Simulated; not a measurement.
# InB5: what a guessed cell relaxes into, part 3 of 4

The task: take a trial cell of InB5 to zero force and stress.

DFT PBE, scalar-relativistic, plane waves, PAW. Earlier steps stand in the parts before.

## 4. Full relaxation

The end of the coarse run is made exact in the group found at a tolerance of 0.06 Å and reduced to its primitive cell.

input.yaml

```yaml
crystal:
  lattice:
    - [2.9471094454, 0.0, 0.0]
    - [-1.4735547227, 2.5522716475, 0.0]
    - [0.0, 0.0, 7.8907776207]
  atoms:
    - { symbol: In, position: [0.0, 0.0, 0.0] }
    - { symbol: B, position: [0.3333333333, 0.6666666667, 0.3368818089] }
    - { symbol: B, position: [0.3333333333, 0.6666666667, 0.6631181911] }
    - { symbol: B, position: [0.6666666667, 0.3333333333, 0.6631181911] }
    - { symbol: B, position: [0.6666666667, 0.3333333333, 0.3368818089] }
    - { symbol: B, position: [0.0, 0.0, 0.5] }
basis:
  ecutwfc: 420
kpoints:
  mp_grid: { grid: [12, 12, 6] }
hamiltonian:
  xc: pbe
scf:
  occupations: { method: gaussian, width: 0.1 }
output:
  forces: true
  stress: true
  eigenvalues: true
  write_density: true
  write_potential: true
  elf: true
  volumetric_format: npy
relax:
  adjacent_minimum: "off"
  f_tol: 0.01
  max_steps: 80
  cell: { stress_tol: 0.05 }
```

On the command line:

```console
dft run input.yaml --threads 1 --pin off --max-ram 2560MiB --backend cpu --events-out ev --progress --plain --runs-dir out
```

Output:

```text
Warning: RAYON_NUM_THREADS=1 ignored (pool sized by the plan → 1); use --threads N
Engine: dft, aarch64-unknown-linux-gnu
Pseudopotentials: kind: paw
Pseudopotential: In, paw, valence charge 13, recommended cutoff 420 eV (normal), In.paw
Pseudopotential: B, paw, valence charge 3, recommended cutoff 420 eV (normal), B.paw
Functional definition: PBE
  parameter kappa = 0.804
  parameter beta = 0.06672455060314922
  exchange = pbe_x(kappa = kappa, mu = beta*pi^2/3)
  correlation = pbe_c(beta = beta)
Crystal: 6 atoms, lattice volume = 59.353 Å³
Basis set: ecut = 420 eV, 1155 PW (Γ), exchange–correlation on 40×40×108 points (8 copies of the dense FFT grid, shifted against one another)
Bands: 20, of which v1, the nominal top of the filled ones, is band 14 counted from 1 (13 counted from 0)
Symmetry: 24 space group operations
Space group: P6/mmm (ITA 191), of the structure as read, at distance tolerance 3.9e-5 Å
k-points: 76 of 864
Non-local potential: In, projectors of the file, l = 0: 2, l = 1: 2, l = 2: 2, l = 3: 2
Non-local potential: B, projectors of the file, l = 0: 2, l = 1: 2, l = 2: 1
PAW form: soft (Blöchl's): semilocal exchange-correlation on the pseudo side does not see the compensation charge
PAW one-centre angular grid: In, 590 points (default); XC on 64 Gauss nodes
PAW one-centre angular grid: B, 110 points (default); XC on 64 Gauss nodes
Initial density: superposition of atomic densities (neutral atoms: chi_scale 0, normalization atom), corrected by the library's trained network
Initial wavefunctions: pseudopotential atomic-orbital guess
Functional: x = pbe(κ = 0.804, μ = 0.2195149727645171), c = pbe(β = 0.06672455060314922)
SCF iter   1: F=—  HF=-6373.036111 eV  |F-HF|=—  |Δ(HF+E_count)|=         —  Δρ=5.08e-3  dr2=1.99e-2  ethr=1.77e-3  ⟨swp⟩=5.9  Hψ=7807  notcnv=0  defer=3
preconditioner: auto → none  [metal: Δε(μ)=0.026 eV  Ē_g=12.757 eV  σ=0.100 eV  W_gap=0.15  n_scr=6 (ndim 8)  ℏωp=25.5 eV  f_vac=0.000  D(μ)=1.48/eV (n_scr^D=4)  sad-step TF]
SCF iter   2: F=—  HF=-6373.033951 eV  |F-HF|=—  |Δ(HF+E_count)|=   2.16e-3  Δρ=3.21e-3  dr2=9.86e-3  ethr=7.11e-5  ⟨swp⟩=1.1  Hψ=2141  notcnv=0  defer=3
SCF iter   3: F=—  HF=-6373.032738 eV  |F-HF|=—  |Δ(HF+E_count)|=   1.21e-3  Δρ=8.09e-4  dr2=1.39e-3  ethr=3.52e-5  ⟨swp⟩=2.2  Hψ=2171  notcnv=0  defer=3
SCF iter   4: F=—  HF=-6373.032443 eV  |F-HF|=—  |Δ(HF+E_count)|=   2.95e-4  Δρ=1.61e-4  dr2=1.29e-5  ethr=4.97e-6  ⟨swp⟩=2.2  Hψ=2412  notcnv=0  defer=3
SCF iter   5: F=—  HF=-6373.032447 eV  |F-HF|=—  |Δ(HF+E_count)|=   3.55e-6  Δρ=8.87e-5  dr2=9.11e-6  ethr=4.61e-8  ⟨swp⟩=2.0  Hψ=2494  notcnv=0  defer=3
SCF iter   6: F=—  HF=-6373.032445 eV  |F-HF|=—  |Δ(HF+E_count)|=   1.88e-6  Δρ=2.54e-5  dr2=2.98e-7  ethr=3.25e-8  ⟨swp⟩=2.3  Hψ=1988  notcnv=0  defer=3
SCF iter   7: F=-6373.032445 eV  HF=-6373.032445 eV  |F-HF|=1.27e-9  |Δ(HF+E_count)|=   3.91e-8  Δρ=2.04e-6  dr2=2.48e-9  ethr=3.57e-10  ⟨swp⟩=12.0  Hψ=11068  notcnv=0
SCF 1 converged in 7 iterations: F = -6373.032445 eV  dr2 = 2.48e-9
relax step   1: F+E_penalty+E_count = -6373.03244460 eV  Δ(F+E_penalty+E_count) = +0.000e0 eV  max|allowed force component| = 2.697e-2 eV/Å  Δτ_max = 0.0000 Å  P = +0.281 GPa  Ω = 59.353 Å³  (7 SCF iters, dr2 threshold 1.00e-7 eV, accepted)
Crystal: 6 atoms, lattice volume = 60.660 Å³
Basis set: ecut = 420 eV, 1167 PW (Γ), exchange–correlation on 40×40×108 points (8 copies of the dense FFT grid, shifted against one another)
Initial density: handed on by an earlier stage of this run
Initial wavefunctions: those handed on with the density
iter 1 solved again at ethr=1.62e-4 eV; its pass at ethr=3.10e-3 eV (dr2=4.54e-2 eV) is discarded
SCF iter   1: F=—  HF=-6373.042919 eV  |F-HF|=—  |Δ(HF+E_count)|=         —  Δρ=6.15e-3  dr2=4.55e-2  ethr=1.62e-4  ⟨swp⟩=1.1  Hψ=9990  notcnv=0
preconditioner: auto → none  [metal: Δε(μ)=0.002 eV  Ē_g=12.700 eV  σ=0.100 eV  W_gap=0.01  n_scr=6 (ndim 8)  ℏωp=25.2 eV  f_vac=0.000  D(μ)=1.76/eV (n_scr^D=4)]
SCF iter   2: F=—  HF=-6373.031096 eV  |F-HF|=—  |Δ(HF+E_count)|=   1.18e-2  Δρ=1.70e-3  dr2=4.08e-3  ethr=1.62e-4  ⟨swp⟩=2.0  Hψ=1977  notcnv=0
SCF iter   3: F=—  HF=-6373.030746 eV  |F-HF|=—  |Δ(HF+E_count)|=   3.50e-4  Δρ=8.56e-4  dr2=3.96e-4  ethr=1.46e-5  ⟨swp⟩=2.0  Hψ=1828  notcnv=0
SCF iter   4: F=—  HF=-6373.030744 eV  |F-HF|=—  |Δ(HF+E_count)|=   1.38e-6  Δρ=3.32e-4  dr2=3.96e-5  ethr=1.42e-6  ⟨swp⟩=2.1  Hψ=1853  notcnv=0
iter 5 did not close the SCF: its close was put off for the readings that it lacked (scf_convergence_deferred on its scf_iter line)
SCF iter   5: F=-6373.030758 eV  HF=-6373.030758 eV  |F-HF|=2.11e-8  |Δ(HF+E_count)|=   1.40e-5  Δρ=3.74e-5  dr2=5.18e-7  ethr=1.41e-7  ⟨swp⟩=2.3  Hψ=2249  notcnv=0
SCF iter   6: F=-6373.030758 eV  HF=-6373.030758 eV  |F-HF|=3.47e-9  |Δ(HF+E_count)|=   2.22e-7  Δρ=8.73e-6  dr2=2.58e-8  ethr=1.85e-9  ⟨swp⟩=7.8  Hψ=10851  notcnv=0
SCF 2 converged in 6 iterations: F = -6373.030758 eV  dr2 = 2.58e-8
relax step   2: F+E_penalty+E_count = -6373.03075850 eV  Δ(F+E_penalty+E_count) = +1.686e-3 eV  max|allowed force component| = 2.270e-2 eV/Å  Δτ_max = 0.0297 Å  P = -0.476 GPa  Ω = 60.660 Å³  energy of the carried Pulay correction = -1.883e-3 eV  (6 SCF iters, dr2 threshold 6.00e-7 eV, accepted)
Crystal: 6 atoms, lattice volume = 60.037 Å³
iter 1 solved again at ethr=3.41e-5 eV; its pass at ethr=3.10e-3 eV (dr2=9.56e-3 eV) is discarded
SCF iter   1: F=—  HF=-6373.037445 eV  |F-HF|=—  |Δ(HF+E_count)|=         —  Δρ=2.86e-3  dr2=9.31e-3  ethr=3.41e-5  ⟨swp⟩=1.4  Hψ=8200  notcnv=0
preconditioner: auto → none  [metal: Δε(μ)=0.037 eV  Ē_g=12.699 eV  σ=0.100 eV  W_gap=0.20  n_scr=6 (ndim 8)  ℏωp=25.4 eV  f_vac=0.000  D(μ)=1.52/eV (n_scr^D=4)]
SCF iter   2: F=—  HF=-6373.035027 eV  |F-HF|=—  |Δ(HF+E_count)|=   2.42e-3  Δρ=7.99e-4  dr2=9.15e-4  ethr=3.33e-5  ⟨swp⟩=2.0  Hψ=1941  notcnv=0
SCF iter   3: F=—  HF=-6373.034940 eV  |F-HF|=—  |Δ(HF+E_count)|=   8.67e-5  Δρ=3.99e-4  dr2=8.66e-5  ethr=3.27e-6  ⟨swp⟩=1.9  Hψ=1718  notcnv=0
SCF iter   4: F=—  HF=-6373.034939 eV  |F-HF|=—  |Δ(HF+E_count)|=   1.37e-6  Δρ=1.51e-4  dr2=7.51e-6  ethr=3.09e-7  ⟨swp⟩=2.1  Hψ=1925  notcnv=0
iter 5 did not close the SCF: its close was put off for the readings that it lacked (scf_convergence_deferred on its scf_iter line)
SCF iter   5: F=-6373.034941 eV  HF=-6373.034941 eV  |F-HF|=1.04e-8  |Δ(HF+E_count)|=   2.73e-6  Δρ=1.57e-5  dr2=1.02e-7  ethr=2.68e-8  ⟨swp⟩=2.4  Hψ=2233  notcnv=0
SCF iter   6: F=-6373.034941 eV  HF=-6373.034941 eV  |F-HF|=7.59e-10  |Δ(HF+E_count)|=   3.45e-8  Δρ=3.42e-6  dr2=4.37e-9  ethr=3.64e-10  ⟨swp⟩=7.1  Hψ=10258  notcnv=0
SCF 3 converged in 6 iterations: F = -6373.034941 eV  dr2 = 4.37e-9
relax step   3: F+E_penalty+E_count = -6373.03494145 eV  Δ(F+E_penalty+E_count) = -4.183e-3 eV  max|allowed force component| = 3.678e-3 eV/Å  Δτ_max = 0.0138 Å  P = -0.080 GPa  Ω = 60.037 Å³  energy of the carried Pulay correction = -9.903e-4 eV  (6 SCF iters, dr2 threshold 6.00e-7 eV, accepted)
Crystal: 6 atoms, lattice volume = 59.995 Å³
iter 1 solved again at ethr=2.47e-7 eV; its pass at ethr=3.10e-3 eV (dr2=6.91e-5 eV) is discarded
SCF iter   1: F=—  HF=-6373.034974 eV  |F-HF|=—  |Δ(HF+E_count)|=         —  Δρ=2.83e-4  dr2=7.16e-5  ethr=2.47e-7  ⟨swp⟩=2.7  Hψ=8544  notcnv=0
preconditioner: auto → none  [metal: Δε(μ)=0.037 eV  Ē_g=12.712 eV  σ=0.100 eV  W_gap=0.20  n_scr=6 (ndim 8)  ℏωp=25.4 eV  f_vac=0.000  D(μ)=1.61/eV (n_scr^D=4)]
SCF iter   2: F=—  HF=-6373.034966 eV  |F-HF|=—  |Δ(HF+E_count)|=   8.20e-6  Δρ=1.03e-4  dr2=1.02e-5  ethr=2.47e-7  ⟨swp⟩=2.0  Hψ=1922  notcnv=0
SCF iter   3: F=—  HF=-6373.034964 eV  |F-HF|=—  |Δ(HF+E_count)|=   1.16e-6  Δρ=5.91e-5  dr2=1.16e-6  ethr=3.66e-8  ⟨swp⟩=2.2  Hψ=1868  notcnv=0
iter 4 did not close the SCF: its close was put off for the readings that it lacked (scf_convergence_deferred on its scf_iter line)
SCF iter   4: F=-6373.034964 eV  HF=-6373.034964 eV  |F-HF|=2.19e-8  |Δ(HF+E_count)|=   1.06e-8  Δρ=2.02e-5  dr2=1.32e-7  ethr=4.15e-9  ⟨swp⟩=1.2  Hψ=1543  notcnv=0
iter 5 did not close the SCF: its close was put off for the readings that it lacked (scf_convergence_deferred on its scf_iter line)
SCF iter   5: F=-6373.034964 eV  HF=-6373.034964 eV  |F-HF|=2.08e-10  |Δ(HF+E_count)|=   6.09e-9  Δρ=3.34e-6  dr2=2.99e-9  ethr=4.71e-10  ⟨swp⟩=1.6  Hψ=1845  notcnv=0
SCF iter   6: F=-6373.034964 eV  HF=-6373.034964 eV  |F-HF|=5.46e-12  |Δ(HF+E_count)|=  6.38e-10  Δρ=3.00e-7  dr2=2.36e-11  ethr=1.07e-11  ⟨swp⟩=5.2  Hψ=8175  notcnv=0
SCF 4 converged in 6 iterations: F = -6373.034964 eV  dr2 = 2.36e-11
relax step   4: F+E_penalty+E_count = -6373.03496447 eV  Δ(F+E_penalty+E_count) = -2.302e-5 eV  max|allowed force component| = 1.805e-2 eV/Å  Δτ_max = 0.0019 Å  P = +0.010 GPa  Ω = 59.995 Å³  energy of the carried Pulay correction = -9.306e-4 eV  (6 SCF iters, dr2 threshold 1.42e-7 eV, rejected (line search))
Crystal: 6 atoms, lattice volume = 60.017 Å³
iter 1 solved again at ethr=2.42e-7 eV; its pass at ethr=3.10e-3 eV (dr2=6.79e-5 eV) is discarded
SCF iter   1: F=—  HF=-6373.035004 eV  |F-HF|=—  |Δ(HF+E_count)|=         —  Δρ=2.82e-4  dr2=6.88e-5  ethr=2.42e-7  ⟨swp⟩=1.2  Hψ=7456  notcnv=0
preconditioner: auto → none  [metal: Δε(μ)=0.031 eV  Ē_g=12.710 eV  σ=0.100 eV  W_gap=0.17  n_scr=6 (ndim 8)  ℏωp=25.4 eV  f_vac=0.000  D(μ)=1.61/eV (n_scr^D=4)]
SCF iter   2: F=—  HF=-6373.034997 eV  |F-HF|=—  |Δ(HF+E_count)|=   6.84e-6  Δρ=9.73e-5  dr2=1.02e-5  ethr=2.42e-7  ⟨swp⟩=2.0  Hψ=1945  notcnv=0
SCF iter   3: F=—  HF=-6373.034996 eV  |F-HF|=—  |Δ(HF+E_count)|=   1.27e-6  Δρ=5.57e-5  dr2=9.86e-7  ethr=3.64e-8  ⟨swp⟩=2.0  Hψ=1731  notcnv=0
SCF iter   4: F=—  HF=-6373.034995 eV  |F-HF|=—  |Δ(HF+E_count)|=   1.46e-6  Δρ=1.94e-5  dr2=1.25e-7  ethr=3.52e-9  ⟨swp⟩=1.2  Hψ=1545  notcnv=0
SCF iter   5: F=—  HF=-6373.034995 eV  |F-HF|=—  |Δ(HF+E_count)|=   1.90e-9  Δρ=3.09e-6  dr2=2.59e-9  ethr=4.47e-10  ⟨swp⟩=1.2  Hψ=1605  notcnv=0
SCF iter   6: F=—  HF=-6373.034995 eV  |F-HF|=—  |Δ(HF+E_count)|=  4.33e-10  Δρ=3.89e-7  dr2=6.09e-11  ethr=9.24e-12  ⟨swp⟩=2.4  Hψ=2293  notcnv=0
SCF iter   7: F=-6373.034995 eV  HF=-6373.034995 eV  |F-HF|=1.82e-12  |Δ(HF+E_count)|=  9.09e-12  Δρ=4.86e-8  dr2=8.86e-13  ethr=1.00e-12  ⟨swp⟩=5.7  Hψ=6533  notcnv=0
SCF 5 converged in 7 iterations: F = -6373.034995 eV  dr2 = 8.86e-13
relax step   5: F+E_penalty+E_count = -6373.03499456 eV  Δ(F+E_penalty+E_count) = -5.310e-5 eV  max|allowed force component| = 5.234e-4 eV/Å  Δτ_max = 0.0000 Å  P = -0.056 GPa  Ω = 60.017 Å³  energy of the carried Pulay correction = -9.615e-4 eV  (7 SCF iters, accepted)
Crystal: 6 atoms, lattice volume = 59.949 Å³
iter 1 solved again at ethr=2.98e-7 eV; its pass at ethr=3.10e-3 eV (dr2=8.34e-5 eV) is discarded
SCF iter   1: F=—  HF=-6373.035139 eV  |F-HF|=—  |Δ(HF+E_count)|=         —  Δρ=2.56e-4  dr2=8.30e-5  ethr=2.98e-7  ⟨swp⟩=2.1  Hψ=8381  notcnv=0
preconditioner: auto → none  [metal: Δε(μ)=0.018 eV  Ē_g=12.712 eV  σ=0.100 eV  W_gap=0.10  n_scr=6 (ndim 8)  ℏωp=25.4 eV  f_vac=0.000  D(μ)=1.59/eV (n_scr^D=4)]
SCF iter   2: F=—  HF=-6373.035124 eV  |F-HF|=—  |Δ(HF+E_count)|=   1.50e-5  Δρ=7.16e-5  dr2=7.39e-6  ethr=2.97e-7  ⟨swp⟩=2.0  Hψ=1925  notcnv=0
SCF iter   3: F=—  HF=-6373.035125 eV  |F-HF|=—  |Δ(HF+E_count)|=   1.28e-6  Δρ=3.40e-5  dr2=7.72e-7  ethr=2.64e-8  ⟨swp⟩=2.1  Hψ=1892  notcnv=0
SCF iter   4: F=—  HF=-6373.035125 eV  |F-HF|=—  |Δ(HF+E_count)|=   4.15e-8  Δρ=1.36e-5  dr2=6.76e-8  ethr=2.76e-9  ⟨swp⟩=2.0  Hψ=1880  notcnv=0
iter 5 did not close the SCF: its close was put off for the readings that it lacked (scf_convergence_deferred on its scf_iter line)
SCF iter   5: F=-6373.035125 eV  HF=-6373.035125 eV  |F-HF|=3.82e-11  |Δ(HF+E_count)|=   2.42e-8  Δρ=1.79e-6  dr2=1.10e-9  ethr=2.41e-10  ⟨swp⟩=2.5  Hψ=2278  notcnv=0
SCF iter   6: F=-6373.035125 eV  HF=-6373.035125 eV  |F-HF|=1.82e-12  |Δ(HF+E_count)|=  6.08e-10  Δρ=3.61e-7  dr2=4.33e-11  ethr=3.94e-12  ⟨swp⟩=5.0  Hψ=7885  notcnv=0
SCF 6 converged in 6 iterations: F = -6373.035125 eV  dr2 = 4.33e-11
relax step   6: F+E_penalty+E_count = -6373.03512525 eV  Δ(F+E_penalty+E_count) = -1.307e-4 eV  max|allowed force component| = 1.150e-4 eV/Å  Δτ_max = 0.0011 Å  P = -0.001 GPa  Ω = 59.949 Å³  energy of the carried Pulay correction = -8.635e-4 eV  (6 SCF iters, accepted)
Initial wavefunctions: pseudopotential atomic-orbital guess (no wavefunctions were taken with the density)
iter 1 solved again at ethr=1.45e-7 eV; its pass at ethr=3.10e-3 eV (dr2=4.05e-5 eV) is discarded
SCF iter   1: F=—  HF=-6373.035908 eV  |F-HF|=—  |Δ(HF+E_count)|=         —  Δρ=3.20e-5  dr2=7.62e-8  ethr=1.45e-7  ⟨swp⟩=3.4  Hψ=11906  notcnv=0
preconditioner: auto → none  [metal: Δε(μ)=0.016 eV  Ē_g=12.713 eV  σ=0.100 eV  W_gap=0.09  n_scr=6 (ndim 8)  ℏωp=25.4 eV  f_vac=0.000  D(μ)=1.60/eV (n_scr^D=4)]
SCF iter   2: F=—  HF=-6373.035912 eV  |F-HF|=—  |Δ(HF+E_count)|=   4.10e-6  Δρ=1.60e-5  dr2=1.80e-8  ethr=2.72e-10  ⟨swp⟩=2.1  Hψ=2579  notcnv=0
SCF iter   3: F=—  HF=-6373.035912 eV  |F-HF|=—  |Δ(HF+E_count)|=   1.53e-7  Δρ=3.34e-6  dr2=3.38e-9  ethr=6.44e-11  ⟨swp⟩=2.0  Hψ=2295  notcnv=0
SCF iter   4: F=—  HF=-6373.035912 eV  |F-HF|=—  |Δ(HF+E_count)|=   5.62e-9  Δρ=4.52e-7  dr2=1.87e-10  ethr=1.21e-11  ⟨swp⟩=2.7  Hψ=2653  notcnv=0
iter 5 did not close the SCF: its close was put off for the readings that it lacked (scf_convergence_deferred on its scf_iter line)
SCF iter   5: F=-6373.035912 eV  HF=-6373.035912 eV  |F-HF|=3.64e-12  |Δ(HF+E_count)|=  3.46e-11  Δρ=1.66e-7  dr2=6.44e-12  ethr=1.00e-12  ⟨swp⟩=2.2  Hψ=2231  notcnv=0
SCF iter   6: F=-6373.035912 eV  HF=-6373.035912 eV  |F-HF|=1.82e-12  |Δ(HF+E_count)|=  9.09e-12  Δρ=2.37e-8  dr2=4.27e-13  ethr=1.00e-12  ⟨swp⟩=4.5  Hψ=6681  notcnv=0
SCF 7 converged in 6 iterations: F = -6373.035912 eV  dr2 = 4.27e-13
relax step   7: F+E_penalty+E_count = -6373.03591178 eV  Δ(F+E_penalty+E_count) = -7.865e-4 eV  max|allowed force component| = 2.285e-4 eV/Å  Δτ_max = 0.0000 Å  P = +0.013 GPa  Ω = 59.949 Å³  stress off target by 1.79e-2 GPa  SCF on the basis re-selected at this cell (its energy is not comparable with the rows above)  (6 SCF iters)
basis re-selected at this cell: Δ(F+E_penalty+E_count) = -7.865e-4 eV, ΔP = +0.014 GPa vs the last step (what re-selecting the basis moved, of the pressure what is left beyond the Pulay correction that the steps carried, after the strain that the cell walked since its last selection, with what the two solves' SCF thresholds leave and, on support functions, any second-order correction that the steps lacked; it is no measure of the basis error at this ecutwfc). This SCF's stress stands 1.79e-2 GPa from its target on what of the cell is left free (relax.cell.stress_tol is 5.00e-2 GPa) and its largest allowed force component is 2.29e-4 eV/Å (relax.f_tol is 1.00e-2 eV/Å): within both
SCF converged after 6 iterations
Free energy (F): -6373.035912 eV
Harris-Foulkes:  -6373.035912 eV  (|F-HF|=1.82e-12)
Internal energy: -6373.027914 eV  (E = F + TS)
E sigma→0 (E₀):  -6373.031913 eV
Entropy (-TS):   -0.007998 eV (-1.333 meV/atom)
Fermi energy:    10.545861 eV
--- Per-component energies (eV) ---
  E_band       = 39.800685
  E_kinetic    = 478.615780
  E_local      = -1245.565929  (includes V_loc(G=0)·N_el)
  E_nonlocal   = 425.904031
  E_hartree    = 491.192878
  E_xc         = -375.013799
  E_vxc        = -288.684619  (∫ρ·V_xc dr)
  E_paw        = -4545.350333  (= ΣΔE_a)
  E_vpaw       = -312.854341  (= ΣTr[D̂ρ^β])
  E_aug_tail   = 0.000011  (compensation charges beyond the density's cutoff)
  E_ewald      = -1602.810552
  E_smearing   = -0.007998  (= −TS)
  E_closure    = -0.000000  (closes the sum)
  Σ components = -6373.035912   (vs F -6373.035912, Δ=0.00e0)
--- Forces (eV/Å), atoms counted from 1 ---
  atom   1  In     0.00000000    -0.00000000     0.00000000
  atom   2  B      0.00000000     0.00000000    -0.00022854
  atom   3  B      0.00000000     0.00000000     0.00022854
  atom   4  B      0.00000000    -0.00000000     0.00022854
  atom   5  B     -0.00000000    -0.00000000    -0.00022854
  atom   6  B      0.00000000    -0.00000000     0.00000000
  max |Σ_I F_I| component: 7.40e-17 eV/Å
--- Stress (GPa, compression-positive) ---
        0.017874      -0.000000       0.000000
       -0.000000       0.017874      -0.000000
        0.000000      -0.000000       0.003052
  P = ⅓ Tr σ = 0.0129 GPa (0.129 kbar)
--- Band table (eV; the first three rows and the last of 76) ---
  k-point 0: bands = ["-5.1380", "-4.5977", "-4.4179", "-4.4179", "-3.9339", "-3.9339", "-1.7330", "0.6967", "5.5615", "6.1284", "10.1129", "10.1129", "11.0307", "11.0307", "11.5142", "11.5142", "14.0531", "17.6652", "17.9034", "17.9034"]
  k-point 1: bands = ["-5.1301", "-4.6035", "-4.4179", "-4.4179", "-3.9339", "-3.9339", "-1.7904", "0.8975", "4.6109", "7.1394", "10.1125", "10.1125", "11.0315", "11.0315", "11.5149", "11.5149", "13.5968", "17.6658", "17.8874", "17.8874"]
  k-point 2: bands = ["-5.1135", "-4.6158", "-4.4179", "-4.4179", "-3.9339", "-3.9339", "-1.8924", "1.3987", "3.5739", "8.3021", "10.1115", "10.1115", "11.0326", "11.0326", "11.5160", "11.5160", "12.6554", "17.6667", "17.8562", "17.8562"]
  k-point 75: bands = ["-4.2694", "-4.2694", "-4.1962", "-4.1962", "-4.0004", "0.8300", "0.8300", "1.0620", "3.4745", "4.0109", "4.0109", "8.9271", "8.9271", "9.8769", "10.1657", "10.1657", "11.2764", "15.0440", "15.0440", "16.5840"]
--- Relaxed structure (6 steps of the walk, 5 accepted, 1 SCFs on fresh bases) ---
  F+E_penalty+E_count = -6373.03591178 eV   max|allowed force component| = 2.285e-4 eV/Å   (the final SCF, on the basis selected at the relaxed cell)
  cell:  # Å, volume = 59.9487 Å³
    - [2.9456105579761975, 0.0, 0.0]
    - [-1.4728052789880988, 2.550973572863042, 0.0]
    - [0.0, 0.0, 7.978083471521564]
  atoms:
    - { symbol: In, position: [1.2561577667197955e-33, 4.536081910489466e-35, -2.1969876507050934e-19] }
    - { symbol: B, position: [0.33333333333333337, 0.6666666666666667, 0.33876265870450367] }
    - { symbol: B, position: [0.33333333333333337, 0.6666666666666667, 0.6612373412954967] }
    - { symbol: B, position: [0.6666666666666667, 0.33333333333333337, 0.6612373412954967] }
    - { symbol: B, position: [0.6666666666666667, 0.33333333333333337, 0.33876265870450367] }
    - { symbol: B, position: [-8.546550567009859e-35, -1.3002343093605178e-35, 0.5000000000000001] }
```

Run time: 32 s. Hardware: 1 thread of Arm Neoverse V2, shared host; peak memory 0.38 GiB.

Step by step:

| step | E - E(step 1) (eV/cell) | largest force component (eV/Å) | pressure (GPa) | volume (Å³) |
| --- | --- | --- | --- | --- |
| 1 | 0.0000 | 0.0270 | 0.28 | 59.35 |
| 2 | 0.0017 | 0.0227 | -0.48 | 60.66 |
| 3 | -0.0025 | 0.0037 | -0.08 | 60.04 |
| 4 | -0.0025 | 0.0181 | 0.01 | 60.00 |
| 5 | -0.0026 | 0.0005 | -0.06 | 60.02 |
| 6 | -0.0027 | 0.0001 | 0.00 | 59.95 |
| 7 | -0.0035 | 0.0002 | 0.01 | 59.95 |

Step 1 is the start. Step 7 repeats the geometry before it on a plane-wave basis chosen anew for that cell, so its energy need not be comparable with the rows above. Step 4 was tried and not accepted. The walk judges its steps with a correction for the finite basis (Pulay term) that this column leaves out, so accepted steps can climb here and lower ones be refused.

|  | before | after | change |
| --- | --- | --- | --- |
| a (Å) | 2.947 | 2.946 | -0.1 % |
| b (Å) | 2.947 | 2.946 | -0.1 % |
| c (Å) | 7.891 | 7.978 | +1.1 % |
| volume (Å³/atom) | 9.89 | 9.99 | +1.0 % |
| shortest distance (Å) | 1.702 | 1.701 | -0.1 % |
| space group (0.01 Å) | P6/mmm | P6/mmm | same |

Forces and stress were held to the start's 24 operations: a distortion of lower symmetry was not tested.

Density in a lattice plane of the grid's cell (edges 2.95 and 7.98 Å, at 0.000 of the third edge), which holds In and B.

Ten even steps from '0' (0.07 e/Å³) to '9' (12.98 e/Å³):
```
53000003
00000000
00000000
00000000
00000000
00000000
00000000
00000000
00000000
00000000
00000000
00000000
00000000
00000000
00000000
00000000
00000000
00000000
53000003
95100015
```
Columns run along the first of these edges and rows up along the second, over one cell in 8 and 20 even steps from the bottom left corner. Atoms in the plane (fractional): In at (0.00, 1.00), B at (1.00, 0.50).

ELF in the same plane.

Ten even steps from '0' (0.00) to '9' (0.91):
```
01223221
33222223
21111111
01134311
00378730
01599951
12599952
45678765
14654564
01532351
14654564
45678765
12599952
01599951
00378730
01134311
21111111
33222223
01223221
00223220
```
Columns run along the first of these edges and rows up along the second, over one cell in 8 and 20 even steps from the bottom left corner. Atoms in the plane (fractional): In at (0.00, 1.00), B at (1.00, 0.50).

Both are smooth fields of the valence electrons: close to the nuclei they are not physical.

Maxima of ELF outside the ion cores: 0.92 on the B–B line, 0.9 Å from B.

(Continued in part 4 of 4.)
